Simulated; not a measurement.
# Hf3Si2: the cost of one run

Method: DFT PBE, scalar-relativistic, plane waves, PAW.

1 further run of the same task is left out (for a known fault of the program).

## (1) The system as given

It takes space group P4/mbm (No. 127, tetragonal). The conventional cell has a = 6.990 Å, b = 6.990 Å, c = 3.663 Å, α = 90.00°, β = 90.00°, γ = 90.00°. Around Hf (site symmetry m2m) lie 6 Si at 2.72 to 2.79 Å. Hf (site symmetry 4/m) has 4 Si at 2.77 Å and 8 Hf at 3.17 Å as nearest neighbours. Si (site symmetry m2m) is surrounded by 1 Si at 2.44 Å and 8 Hf at 2.72 to 2.79 Å.

As a file:

```
Hf Si
1.0
     6.98985    0.00000    0.00000
     0.00000    6.98985    0.00000
     0.00000    0.00000    3.66328
Hf Si
6 4
Cartesian
  4.7058 5.7790 1.8316
  5.7790 2.2841 1.8316
  2.2841 1.2108 1.8316
  1.2108 4.7058 1.8316
  3.4949 3.4949 0.0000
  0.0000 0.0000 0.0000
  4.3589 0.8640 0.0000
  6.1259 4.3589 0.0000
  0.8640 2.6310 0.0000
  2.6310 6.1259 0.0000
```

The structure comes from the Materials Project (structure only).

(A quick probe on a coarse mesh, which set the mesh and smearing, is not shown.)

## (3) Full relaxation

File input.yaml:

```yaml
crystal:
  lattice:
    - [6.98985191, 0.0, 0.0]
    - [0.0, 6.98985191, 0.0]
    - [0.0, 0.0, 3.66328402]
  atoms:
    - { symbol: Hf, position: [0.67322933, 0.82677067, 0.5] }
    - { symbol: Hf, position: [0.82677067, 0.32677067, 0.5] }
    - { symbol: Hf, position: [0.32677067, 0.17322933, 0.5] }
    - { symbol: Hf, position: [0.17322933, 0.67322933, 0.5] }
    - { symbol: Hf, position: [0.5, 0.5, 0.0] }
    - { symbol: Hf, position: [0.0, 0.0, 0.0] }
    - { symbol: Si, position: [0.62360275, 0.12360275, 0.0] }
    - { symbol: Si, position: [0.87639725, 0.62360275, 0.0] }
    - { symbol: Si, position: [0.12360275, 0.37639725, 0.0] }
    - { symbol: Si, position: [0.37639725, 0.87639725, 0.0] }
basis:
  ecutwfc: 420
kpoints:
  mp_grid: { grid: [6, 6, 10] }
hamiltonian:
  xc: pbe
scf:
  occupations: { method: gaussian, width: 0.1 }
output:
  forces: true
  stress: true
  eigenvalues: true
  write_density: true
  write_potential: true
  elf: true
  volumetric_format: npy
relax:
  adjacent_minimum: "off"
  f_tol: 0.005
  max_steps: 80
  cell: { stress_tol: 0.05 }
```

On the command line:

```
$ dft run input.yaml --threads 4 --pin off --max-ram 12288MiB --backend cpu --events-out ev --progress --plain --runs-dir out
```

What time and memory should one allow on 4 threads of Intel Xeon at 2.70GHz, shared host?

About 4 min, with a peak of 1.3 GiB.
